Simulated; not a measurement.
# OsC2: one candidate structure, part 2 of 4

Where does OsC2 go from the start given, 2H molybdenite type (P6_3/mmc, No. 194)?

DFT PBE, scalar-relativistic, plane waves, PAW. The steps go on from the part before.

### 3 A loose first relaxation (candidate A)

File input.yaml:

```yaml
crystal:
  lattice:
    - [2.5129339397, 0.0, 0.0]
    - [-1.2564669698, 2.1762646298, 0.0]
    - [0.0, 0.0, 9.7742825479]
  atoms:
    - { symbol: Os, position: [0.3333333333, 0.6666666667, 0.25] }
    - { symbol: Os, position: [0.6666666667, 0.3333333333, 0.75] }
    - { symbol: C, position: [0.3333333333, 0.6666666667, 0.6275] }
    - { symbol: C, position: [0.6666666667, 0.3333333333, 0.1275] }
    - { symbol: C, position: [0.3333333333, 0.6666666667, 0.8725] }
    - { symbol: C, position: [0.6666666667, 0.3333333333, 0.3725] }
basis:
  ecutwfc: 420
kpoints:
  mp_grid: { grid: [6, 6, 2] }
hamiltonian:
  xc: pbe
scf:
  occupations: { method: gaussian, width: 0.1 }
  lower_state_search: "off"
output:
  forces: true
  stress: true
  eigenvalues: true
relax:
  adjacent_minimum: "off"
  f_tol: 0.04
  max_steps: 70
  cell: { stress_tol: 0.4 }
```

Run with:

```console
$ dft run input.yaml --threads 1 --pin off --max-ram 2560MiB --backend cpu --events-out ev --progress --plain --runs-dir out
```

The program printed:

```text
Warning: RAYON_NUM_THREADS=1 ignored (pool sized by the plan → 1); use --threads N
Engine: dft, aarch64-unknown-linux-gnu
Pseudopotentials: kind: paw
Pseudopotential: Os, paw, valence charge 16, recommended cutoff 420 eV (normal), Os.paw
Pseudopotential: C, paw, valence charge 4, recommended cutoff 420 eV (normal), C.paw
Functional definition: PBE
  parameter kappa = 0.804
  parameter beta = 0.06672455060314922
  exchange = pbe_x(kappa = kappa, mu = beta*pi^2/3)
  correlation = pbe_c(beta = beta)
Crystal: 6 atoms, lattice volume = 53.454 Å³
Basis set: ecut = 420 eV, 1059 PW (Γ), exchange–correlation on 36×36×144 points (8 copies of the dense FFT grid, shifted against one another)
Bands: 30, of which v1, the nominal top of the filled ones, is band 24 counted from 1 (23 counted from 0)
Symmetry: 24 space group operations
Space group: P63/mmc (ITA 194), of the structure as read, at distance tolerance 3.8e-5 Å
k-points: 14 of 72
Non-local potential: Os, projectors of the file, l = 0: 3, l = 1: 2, l = 2: 2, l = 3: 1
Non-local potential: C, projectors of the file, l = 0: 2, l = 1: 2, l = 2: 1
PAW form: soft (Blöchl's): semilocal exchange-correlation on the pseudo side does not see the compensation charge
PAW one-centre angular grid: Os, 590 points (default); XC on 64 Gauss nodes
PAW one-centre angular grid: C, 110 points (default); XC on 64 Gauss nodes
Initial density: superposition of atomic densities (neutral atoms: chi_scale 0, normalization atom), corrected by the library's trained network
Initial wavefunctions: pseudopotential atomic-orbital guess
Functional: x = pbe(κ = 0.804, μ = 0.2195149727645171), c = pbe(β = 0.06672455060314922)
SCF iter   1: F=—  HF=-23752.856362 eV  |F-HF|=—  |Δ(HF+E_count)|=         —  Δρ=3.20e-2  dr2=9.58e-1  ethr=1.77e-3  ⟨swp⟩=7.2  Hψ=2016  notcnv=0
preconditioner: auto → none  [metal: Δε(μ)=0.038 eV  Ē_g=10.333 eV  σ=0.100 eV  W_gap=0.21  n_scr=8 (ndim 8)  ℏωp=28.7 eV  f_vac=0.000  D(μ)=3.23/eV (n_scr^D=40)  sad-step TF]
SCF iter   2: F=—  HF=-23752.793441 eV  |F-HF|=—  |Δ(HF+E_count)|=   6.29e-2  Δρ=2.09e-2  dr2=5.46e-1  ethr=1.77e-3  ⟨swp⟩=1.0  Hψ=532  notcnv=0
SCF iter   3: F=—  HF=-23752.695221 eV  |F-HF|=—  |Δ(HF+E_count)|=   9.82e-2  Δρ=3.61e-3  dr2=4.35e-3  ethr=1.14e-3  ⟨swp⟩=2.2  Hψ=622  notcnv=0
SCF iter   4: F=—  HF=-23752.694938 eV  |F-HF|=—  |Δ(HF+E_count)|=   2.83e-4  Δρ=6.92e-4  dr2=1.59e-4  ethr=9.07e-6  ⟨swp⟩=2.1  Hψ=740  notcnv=0  defer=12
SCF iter   5: F=—  HF=-23752.694940 eV  |F-HF|=—  |Δ(HF+E_count)|=   2.58e-6  Δρ=1.34e-4  dr2=7.18e-6  ethr=3.31e-7  ⟨swp⟩=2.0  Hψ=631  notcnv=0  defer=12
SCF iter   6: F=—  HF=-23752.694946 eV  |F-HF|=—  |Δ(HF+E_count)|=   5.52e-6  Δρ=2.92e-5  dr2=1.96e-7  ethr=1.49e-8  ⟨swp⟩=2.4  Hψ=793  notcnv=0  defer=12
SCF iter   7: F=-23752.694946 eV  HF=-23752.694946 eV  |F-HF|=1.34e-8  |Δ(HF+E_count)|=   1.80e-7  Δρ=5.88e-6  dr2=7.25e-9  ethr=2.08e-10  ⟨swp⟩=9.1  Hψ=1970  notcnv=0
SCF 1 converged in 7 iterations: F = -23752.694946 eV  dr2 = 7.25e-9
relax step   1: F+E_penalty+E_count = -23752.69494582 eV  Δ(F+E_penalty+E_count) = +0.000e0 eV  max|allowed force component| = 7.073e0 eV/Å  Δτ_max = 0.0000 Å  P = +154.912 GPa  Ω = 53.454 Å³  (7 SCF iters, dr2 threshold 1.00e-7 eV, accepted)
Crystal: 6 atoms, lattice volume = 59.537 Å³
Basis set: ecut = 420 eV, 1179 PW (Γ), exchange–correlation on 36×36×144 points (8 copies of the dense FFT grid, shifted against one another)
Initial density: handed on by an earlier stage of this run
Initial wavefunctions: those handed on with the density
iter 1 solved again at ethr=9.61e-4 eV; its pass at ethr=3.10e-3 eV (dr2=4.61e-1 eV) is discarded
SCF iter   1: F=—  HF=-23758.130776 eV  |F-HF|=—  |Δ(HF+E_count)|=         —  Δρ=2.85e-2  dr2=4.66e-1  ethr=9.61e-4  ⟨swp⟩=1.0  Hψ=2500  notcnv=0
preconditioner: auto → none  [metal: Δε(μ)=0.003 eV  Ē_g=9.107 eV  σ=0.100 eV  W_gap=0.02  n_scr=8 (ndim 8)  ℏωp=27.2 eV  f_vac=0.007  D(μ)=6.69/eV (n_scr^D=80)]
SCF iter   2: F=—  HF=-23758.005525 eV  |F-HF|=—  |Δ(HF+E_count)|=   1.25e-1  Δρ=9.53e-3  dr2=1.03e-1  ethr=9.61e-4  ⟨swp⟩=2.6  Hψ=757  notcnv=0
SCF iter   3: F=—  HF=-23757.990900 eV  |F-HF|=—  |Δ(HF+E_count)|=   1.46e-2  Δρ=3.69e-3  dr2=6.14e-3  ethr=2.14e-4  ⟨swp⟩=1.5  Hψ=531  notcnv=0
SCF iter   4: F=—  HF=-23757.991045 eV  |F-HF|=—  |Δ(HF+E_count)|=   1.45e-4  Δρ=7.63e-4  dr2=1.60e-4  ethr=1.28e-5  ⟨swp⟩=2.0  Hψ=668  notcnv=0
SCF iter   5: F=—  HF=-23757.991100 eV  |F-HF|=—  |Δ(HF+E_count)|=   5.45e-5  Δρ=1.69e-4  dr2=1.18e-5  ethr=3.33e-7  ⟨swp⟩=2.1  Hψ=662  notcnv=0
SCF iter   6: F=—  HF=-23757.991103 eV  |F-HF|=—  |Δ(HF+E_count)|=   3.54e-6  Δρ=4.12e-5  dr2=9.32e-7  ethr=2.45e-8  ⟨swp⟩=2.6  Hψ=746  notcnv=0
SCF iter   7: F=-23757.991103 eV  HF=-23757.991103 eV  |F-HF|=2.22e-9  |Δ(HF+E_count)|=   2.44e-7  Δρ=4.24e-6  dr2=6.25e-9  ethr=1.25e-9  ⟨swp⟩=8.6  Hψ=1879  notcnv=0
SCF 2 converged in 7 iterations: F = -23757.991103 eV  dr2 = 6.25e-9
relax step   2: F+E_penalty+E_count = -23757.99110316 eV  Δ(F+E_penalty+E_count) = -5.296e0 eV  max|allowed force component| = 2.497e0 eV/Å  Δτ_max = 0.0351 Å  P = +67.722 GPa  Ω = 59.537 Å³  energy of the carried Pulay correction = -1.673e-2 eV  (7 SCF iters, dr2 threshold 6.00e-7 eV, accepted)
Crystal: 6 atoms, lattice volume = 65.168 Å³
Basis set: ecut = 420 eV, 1275 PW (Γ), exchange–correlation on 36×36×144 points (8 copies of the dense FFT grid, shifted against one another)
iter 1 solved again at ethr=3.30e-4 eV; its pass at ethr=3.10e-3 eV (dr2=1.59e-1 eV) is discarded
SCF iter   1: F=—  HF=-23760.190624 eV  |F-HF|=—  |Δ(HF+E_count)|=         —  Δρ=1.72e-2  dr2=1.62e-1  ethr=3.30e-4  ⟨swp⟩=1.4  Hψ=2374  notcnv=0
preconditioner: auto → LDOS  [metal: Δε(μ)=0.020 eV  Ē_g=8.372 eV  σ=0.100 eV  W_gap=0.11  n_scr=8 (ndim 8)  ℏωp=26.0 eV  f_vac=0.011  D(μ)=6.88/eV (n_scr^D=78)  β→1.0]
SCF iter   2: F=—  HF=-23760.177008 eV  |F-HF|=—  |Δ(HF+E_count)|=   1.36e-2  Δρ=1.60e-2  dr2=1.41e-1  ethr=3.30e-4  ⟨swp⟩=2.0  Hψ=728  notcnv=0
SCF iter   3: F=—  HF=-23760.143666 eV  |F-HF|=—  |Δ(HF+E_count)|=   3.33e-2  Δρ=2.40e-3  dr2=3.69e-3  ethr=2.95e-4  ⟨swp⟩=2.0  Hψ=725  notcnv=0  defer=2
SCF iter   4: F=—  HF=-23760.143478 eV  |F-HF|=—  |Δ(HF+E_count)|=   1.88e-4  Δρ=8.14e-4  dr2=4.10e-4  ethr=7.68e-6  ⟨swp⟩=2.3  Hψ=630  notcnv=0  defer=2
SCF iter   5: F=—  HF=-23760.143630 eV  |F-HF|=—  |Δ(HF+E_count)|=   1.52e-4  Δρ=2.96e-4  dr2=7.13e-5  ethr=8.53e-7  ⟨swp⟩=2.0  Hψ=631  notcnv=0  defer=2
SCF iter   6: F=—  HF=-23760.143652 eV  |F-HF|=—  |Δ(HF+E_count)|=   2.27e-5  Δρ=1.05e-4  dr2=8.46e-6  ethr=1.49e-7  ⟨swp⟩=2.1  Hψ=588  notcnv=0  defer=2
SCF iter   7: F=—  HF=-23760.143656 eV  |F-HF|=—  |Δ(HF+E_count)|=   3.81e-6  Δρ=3.82e-5  dr2=1.82e-6  ethr=1.76e-8  ⟨swp⟩=2.0  Hψ=601  notcnv=0  defer=2
SCF iter   8: F=-23760.143656 eV  HF=-23760.143656 eV  |F-HF|=1.03e-7  |Δ(HF+E_count)|=   9.75e-8  Δρ=1.05e-5  dr2=1.63e-7  ethr=1.25e-9  ⟨swp⟩=6.4  Hψ=1684  notcnv=0
SCF 3 converged in 8 iterations: F = -23760.143656 eV  dr2 = 1.63e-7
relax step   3: F+E_penalty+E_count = -23760.14365597 eV  Δ(F+E_penalty+E_count) = -2.153e0 eV  max|allowed force component| = 1.033e-1 eV/Å  Δτ_max = 0.0010 Å  P = +25.764 GPa  Ω = 65.168 Å³  energy of the carried Pulay correction = -3.070e-2 eV  (8 SCF iters, dr2 threshold 6.00e-7 eV, accepted)
[... from here on, the SCF cycles and remarks between the steps are left out ...]
relax step   4: F+E_penalty+E_count = -23761.23389071 eV  Δ(F+E_penalty+E_count) = -1.090e0 eV  max|allowed force component| = 8.736e-1 eV/Å  Δτ_max = 0.0344 Å  P = +6.039 GPa  Ω = 69.764 Å³  energy of the carried Pulay correction = -4.117e-2 eV  (7 SCF iters, dr2 threshold 6.00e-7 eV, accepted)
relax step   5: F+E_penalty+E_count = -23761.82708035 eV  Δ(F+E_penalty+E_count) = -5.932e-1 eV  max|allowed force component| = 1.367e0 eV/Å  Δτ_max = 0.0723 Å  P = -2.918 GPa  Ω = 73.495 Å³  energy of the carried Pulay correction = -4.913e-2 eV  (6 SCF iters, dr2 threshold 6.00e-7 eV, accepted)
relax step   6: F+E_penalty+E_count = -23762.54530278 eV  Δ(F+E_penalty+E_count) = -7.182e-1 eV  max|allowed force component| = 1.095e0 eV/Å  Δτ_max = 0.1345 Å  P = -9.114 GPa  Ω = 77.385 Å³  energy of the carried Pulay correction = -5.695e-2 eV  (6 SCF iters, dr2 threshold 6.00e-7 eV, accepted)
relax step   7: F+E_penalty+E_count = -23762.43159131 eV  Δ(F+E_penalty+E_count) = +1.137e-1 eV  max|allowed force component| = 1.254e0 eV/Å  Δτ_max = 0.0786 Å  P = -4.031 GPa  Ω = 75.888 Å³  energy of the carried Pulay correction = -5.399e-2 eV  (7 SCF iters, dr2 threshold 6.00e-7 eV, rejected (line search))
relax step   8: F+E_penalty+E_count = -23762.68369893 eV  Δ(F+E_penalty+E_count) = -1.384e-1 eV  max|allowed force component| = 3.108e-1 eV/Å  Δτ_max = 0.0244 Å  P = -0.604 GPa  Ω = 75.319 Å³  energy of the carried Pulay correction = -5.285e-2 eV  (8 SCF iters, accepted)
relax step   9: F+E_penalty+E_count = -23762.68514858 eV  Δ(F+E_penalty+E_count) = -1.450e-3 eV  max|allowed force component| = 2.372e-1 eV/Å  Δτ_max = 0.0503 Å  P = +0.259 GPa  Ω = 77.459 Å³  energy of the carried Pulay correction = -5.709e-2 eV  (5 SCF iters, dr2 threshold 6.00e-7 eV, accepted)
relax step  10: F+E_penalty+E_count = -23762.69387379 eV  Δ(F+E_penalty+E_count) = -8.725e-3 eV  max|allowed force component| = 3.308e-2 eV/Å  Δτ_max = 0.0260 Å  P = +0.008 GPa  Ω = 76.191 Å³  energy of the carried Pulay correction = -5.459e-2 eV  (5 SCF iters, dr2 threshold 6.00e-7 eV, accepted)
relax step  11: F+E_penalty+E_count = -23763.50454701 eV  Δ(F+E_penalty+E_count) = -8.107e-1 eV  max|allowed force component| = 2.255e-2 eV/Å  Δτ_max = 0.0000 Å  P = +10.750 GPa  Ω = 76.191 Å³  stress off target by 1.50e1 GPa  SCF on the basis re-selected at this cell (its energy is not comparable with the rows above)  (7 SCF iters)
relax step  12: F+E_penalty+E_count = -23763.65600657 eV  Δ(F+E_penalty+E_count) = -1.515e-1 eV  max|allowed force component| = 3.863e-2 eV/Å  Δτ_max = 0.0458 Å  P = +3.531 GPa  Ω = 80.916 Å³  energy of the carried Pulay correction = -1.093e-2 eV  (6 SCF iters, dr2 threshold 6.00e-7 eV, accepted)
relax step  13: F+E_penalty+E_count = -23763.67388719 eV  Δ(F+E_penalty+E_count) = -1.788e-2 eV  max|allowed force component| = 5.989e-2 eV/Å  Δτ_max = 0.0273 Å  P = +0.221 GPa  Ω = 84.189 Å³  energy of the carried Pulay correction = -2.167e-2 eV  (6 SCF iters, dr2 threshold 6.00e-7 eV, accepted)
relax step  14: F+E_penalty+E_count = -23763.66957862 eV  Δ(F+E_penalty+E_count) = +4.309e-3 eV  max|allowed force component| = 5.058e-2 eV/Å  Δτ_max = 0.0279 Å  P = +0.140 GPa  Ω = 86.517 Å³  energy of the carried Pulay correction = -3.093e-2 eV  (6 SCF iters, dr2 threshold 2.24e-7 eV, accepted)
relax step  15: F+E_penalty+E_count = -23763.66957065 eV  Δ(F+E_penalty+E_count) = +7.966e-6 eV  max|allowed force component| = 7.833e-3 eV/Å  Δτ_max = 0.0014 Å  P = -0.038 GPa  Ω = 86.574 Å³  energy of the carried Pulay correction = -3.115e-2 eV  (5 SCF iters, dr2 threshold 1.60e-7 eV, accepted)
relax step  16: F+E_penalty+E_count = -23763.70714170 eV  Δ(F+E_penalty+E_count) = -3.757e-2 eV  max|allowed force component| = 6.768e-3 eV/Å  Δτ_max = 0.0000 Å  P = +0.110 GPa  Ω = 86.574 Å³  stress off target by 5.19e-1 GPa  SCF on the basis re-selected at this cell (its energy is not comparable with the rows above)  (5 SCF iters)
relax step  17: F+E_penalty+E_count = -23763.70868376 eV  Δ(F+E_penalty+E_count) = -1.542e-3 eV  max|allowed force component| = 9.195e-3 eV/Å  Δτ_max = 0.0172 Å  P = +0.126 GPa  Ω = 88.265 Å³  energy of the carried Pulay correction = -3.117e-3 eV  (5 SCF iters, dr2 threshold 6.00e-7 eV, accepted)
relax step  18: F+E_penalty+E_count = -23763.70580370 eV  Δ(F+E_penalty+E_count) = +2.880e-3 eV  max|allowed force component| = 4.149e-2 eV/Å  Δτ_max = 0.0248 Å  P = +0.157 GPa  Ω = 90.835 Å³  energy of the carried Pulay correction = -8.719e-3 eV  (7 SCF iters, accepted)
relax step  19: F+E_penalty+E_count = -23763.70537195 eV  Δ(F+E_penalty+E_count) = +4.317e-4 eV  max|allowed force component| = 1.695e-2 eV/Å  Δτ_max = 0.0001 Å  P = -0.073 GPa  Ω = 91.060 Å³  energy of the carried Pulay correction = -9.263e-3 eV  (5 SCF iters, dr2 threshold 1.08e-7 eV, accepted)
iter 1 solved again at ethr=3.26e-7 eV; its pass at ethr=3.10e-3 eV (dr2=1.56e-4 eV) is discarded
SCF iter   1: F=—  HF=-23763.714369 eV  |F-HF|=—  |Δ(HF+E_count)|=         —  Δρ=4.35e-4  dr2=1.71e-5  ethr=3.26e-7  ⟨swp⟩=3.9  Hψ=2990  notcnv=0
preconditioner: auto → LDOS  [insulator: Δε(μ)=0.100 eV  Ē_g=8.370 eV  σ=0.100 eV  W_gap=0.52  n_scr=26 (ndim 8)  ℏωp=22.0 eV  f_vac=0.193  D(μ)=2.94/eV (n_scr^D=24)  ε∞_Penn≈7.9  β→1.0]
SCF iter   2: F=—  HF=-23763.716857 eV  |F-HF|=—  |Δ(HF+E_count)|=   2.49e-3  Δρ=4.89e-5  dr2=1.81e-6  ethr=3.55e-8  ⟨swp⟩=2.0  Hψ=638  notcnv=0
SCF iter   3: F=—  HF=-23763.716858 eV  |F-HF|=—  |Δ(HF+E_count)|=   1.50e-6  Δρ=2.00e-5  dr2=3.54e-7  ethr=3.77e-9  ⟨swp⟩=2.0  Hψ=633  notcnv=0
SCF iter   4: F=-23763.716858 eV  HF=-23763.716858 eV  |F-HF|=2.90e-9  |Δ(HF+E_count)|=   3.10e-8  Δρ=2.83e-6  dr2=3.70e-9  ethr=8.00e-12  ⟨swp⟩=4.2  Hψ=1976  notcnv=0
SCF 20 converged in 4 iterations: F = -23763.716858 eV  dr2 = 3.70e-9
relax step  20: F+E_penalty+E_count = -23763.71685810 eV  Δ(F+E_penalty+E_count) = -1.149e-2 eV  max|allowed force component| = 1.824e-2 eV/Å  Δτ_max = 0.0000 Å  P = -0.051 GPa  Ω = 91.060 Å³  stress off target by 1.17e-1 GPa  SCF on the basis re-selected at this cell (its energy is not comparable with the rows above)  (4 SCF iters)
basis re-selected at this cell: Δ(F+E_penalty+E_count) = -1.149e-2 eV, ΔP = +0.022 GPa vs the last step (what re-selecting the basis moved, of the pressure what is left beyond the Pulay correction that the steps carried, after the strain that the cell walked since its last selection, with what the two solves' SCF thresholds leave and, on support functions, any second-order correction that the steps lacked; it is no measure of the basis error at this ecutwfc). This SCF's stress stands 1.17e-1 GPa from its target on what of the cell is left free (relax.cell.stress_tol is 4.00e-1 GPa) and its largest allowed force component is 1.82e-2 eV/Å (relax.f_tol is 4.00e-2 eV/Å): within both
SCF converged after 4 iterations
Free energy (F): -23763.716858 eV
Harris-Foulkes:  -23763.716858 eV  (|F-HF|=2.90e-9)
Internal energy: -23763.702183 eV  (E = F + TS)
E sigma→0 (E₀):  -23763.709521 eV
Entropy (-TS):   -0.014675 eV (-2.446 meV/atom)
Fermi energy:    8.671351 eV
--- Per-component energies (eV) ---
  E_band       = -671.093009
  E_kinetic    = 1460.750928
  E_local      = -5343.788364  (includes V_loc(G=0)·N_el)
  E_nonlocal   = 107.419846
  E_hartree    = 2171.995438
  E_xc         = -719.168732
  E_vxc        = -797.367487  (∫ρ·V_xc dr)
  E_paw        = -18417.749555  (= ΣΔE_a)
  E_vpaw       = -442.097958  (= ΣTr[D̂ρ^β])
  E_aug_tail   = -0.000222  (compensation charges beyond the density's cutoff)
  E_ewald      = -3023.161522
  E_smearing   = -0.014675  (= −TS)
  E_closure    = 0.000000  (closes the sum)
  Σ components = -23763.716858   (vs F -23763.716858, Δ=0.00e0)
--- Forces (eV/Å), atoms counted from 1 ---
  atom   1  Os     0.00000000     0.00000000    -0.00000000
  atom   2  Os     0.00000000    -0.00000000     0.00000000
  atom   3  C      0.00000000     0.00000000     0.01824043
  atom   4  C     -0.00000000    -0.00000000     0.01824043
  atom   5  C      0.00000000     0.00000000    -0.01824043
  atom   6  C     -0.00000000    -0.00000000    -0.01824043
  max |Σ_I F_I| component: 1.48e-16 eV/Å
--- Stress (GPa, compression-positive) ---
       -0.116982      -0.000000      -0.000000
       -0.000000      -0.116982       0.000000
       -0.000000       0.000000       0.081475
  P = ⅓ Tr σ = -0.0508 GPa (-0.508 kbar)
--- Band table (eV; the first three rows and the last of 14) ---
  k-point 0: bands = ["-78.1684", "-78.1684", "-37.7941", "-37.7941", "-37.7941", "-37.7941", "-37.2497", "-37.2496", "-7.4304", "-7.4107", "0.7419", "1.1423", "1.6630", "1.6630", "1.6644", "1.6644", "3.2436", "3.9142", "5.5522", "5.5522", "5.5669", "5.5669", "10.4456", "10.6529", "12.9909", "13.0030", "13.0030", "13.0194", "13.0194", "13.8686"]
  k-point 1: bands = ["-78.1684", "-78.1684", "-37.7941", "-37.7941", "-37.7941", "-37.7941", "-37.2496", "-37.2496", "-7.4206", "-7.4206", "0.9208", "0.9208", "1.6636", "1.6636", "1.6636", "1.6636", "3.5951", "3.5951", "5.5595", "5.5595", "5.5595", "5.5595", "10.5213", "10.5213", "13.0111", "13.0111", "13.0111", "13.0111", "13.7120", "13.7120"]
  k-point 2: bands = ["-78.1665", "-78.1665", "-37.8445", "-37.8445", "-37.8062", "-37.8062", "-37.2439", "-37.2438", "-7.0164", "-6.9979", "0.5145", "0.8014", "1.3457", "1.3726", "2.2162", "2.2197", "3.7308", "4.3436", "5.1741", "5.1924", "5.7677", "5.9014", "10.2222", "10.3004", "12.4617", "12.5778", "12.9845", "12.9997", "13.4726", "13.5442"]
  k-point 13: bands = ["-78.1599", "-78.1599", "-37.9533", "-37.9533", "-37.9135", "-37.9135", "-37.2236", "-37.2236", "-5.5398", "-5.5398", "0.0998", "0.0998", "2.9879", "2.9879", "3.0866", "3.0866", "4.1322", "4.1322", "5.9883", "5.9883", "6.6650", "6.6650", "7.2240", "7.2240", "8.8180", "8.8180", "10.5180", "10.5180", "10.6543", "10.6543"]
--- Relaxed structure (17 steps of the walk, 16 accepted, 3 SCFs on fresh bases) ---
  F+E_penalty+E_count = -23763.71685810 eV   max|allowed force component| = 1.824e-2 eV/Å   (the final SCF, on the basis selected at the relaxed cell)
  cell:  # Å, volume = 91.0598 Å³
    - [3.195507442558845, -3.670862943647807e-11, -3.5144105290347816e-33]
    - [-1.5977537212476314, 2.7673906232565564, 2.573150593276574e-33]
    - [-5.632339794920505e-33, 4.330967383894511e-33, 10.29713353932286]
  atoms:
    - { symbol: Os, position: [0.3333333333333333, 0.6666666666666667, 0.25000000000000006] }
    - { symbol: Os, position: [0.6666666666666666, 0.33333333333333337, 0.7500000000000001] }
    - { symbol: C, position: [0.3333333333333333, 0.6666666666666667, 0.6679505444363275] }
    - { symbol: C, position: [0.6666666666666666, 0.33333333333333337, 0.16795054443632754] }
    - { symbol: C, position: [0.3333333333333333, 0.6666666666666667, 0.8320494555636725] }
    - { symbol: C, position: [0.6666666666666666, 0.33333333333333337, 0.33204945556367255] }
```

Run time: 30 s. Hardware: 1 thread of Arm Neoverse V2, shared host; peak memory 0.36 GiB.

Relaxation path:

```csv
step,energy from step 1 (eV/cell),largest force component (eV/Å),pressure (GPa),volume (Å³)
1,0.0000,7.0735,154.91,53.45
2,-5.2962,2.4972,67.72,59.54
3,-7.4487,0.1033,25.76,65.17
4,-8.5389,0.8737,6.04,69.76
5,-9.1321,1.3674,-2.92,73.50
6,-9.8504,1.0953,-9.11,77.38
7,-9.7366,1.2538,-4.03,75.89
8,-9.9888,0.3108,-0.60,75.32
9,-9.9902,0.2372,0.26,77.46
10,-9.9989,0.0331,0.01,76.19
11,-10.8096,0.0226,10.75,76.19
12,-10.9611,0.0386,3.53,80.92
13,-10.9789,0.0599,0.22,84.19
14,-10.9746,0.0506,0.14,86.52
15,-10.9746,0.0078,-0.04,86.57
16,-11.0122,0.0068,0.11,86.57
17,-11.0137,0.0092,0.13,88.27
18,-11.0109,0.0415,0.16,90.84
19,-11.0104,0.0169,-0.07,91.06
20,-11.0219,0.0182,-0.05,91.06
```

Step 1 is the start. Steps 11, 16, 20 each repeat the geometry before them on a plane-wave basis chosen anew, so the energy can jump there without any move. Step 7 was tried and not accepted. The walk judges its steps with a correction for the finite basis (Pulay term) that this column leaves out, so accepted steps can climb here and lower ones be refused.

|  | before | after | change |
| --- | --- | --- | --- |
| a (Å) | 2.513 | 3.196 | +27.2 % |
| b (Å) | 2.513 | 3.196 | +27.2 % |
| c (Å) | 9.774 | 10.297 | +5.3 % |
| volume (Å³/atom) | 8.91 | 15.18 | +70.4 % |
| shortest distance (Å) | 1.881 | 1.690 | -10.2 % |
| space group (0.01 Å) | P6_3/mmc | P6_3/mmc | same |

The end holds layers, chains or molecules that no bond joins, and this functional has no dispersion term, so the space between them comes out too large.

Forces and stress were held to the start's 24 operations: a distortion of lower symmetry was not tested.

[end of part 2 of 4]
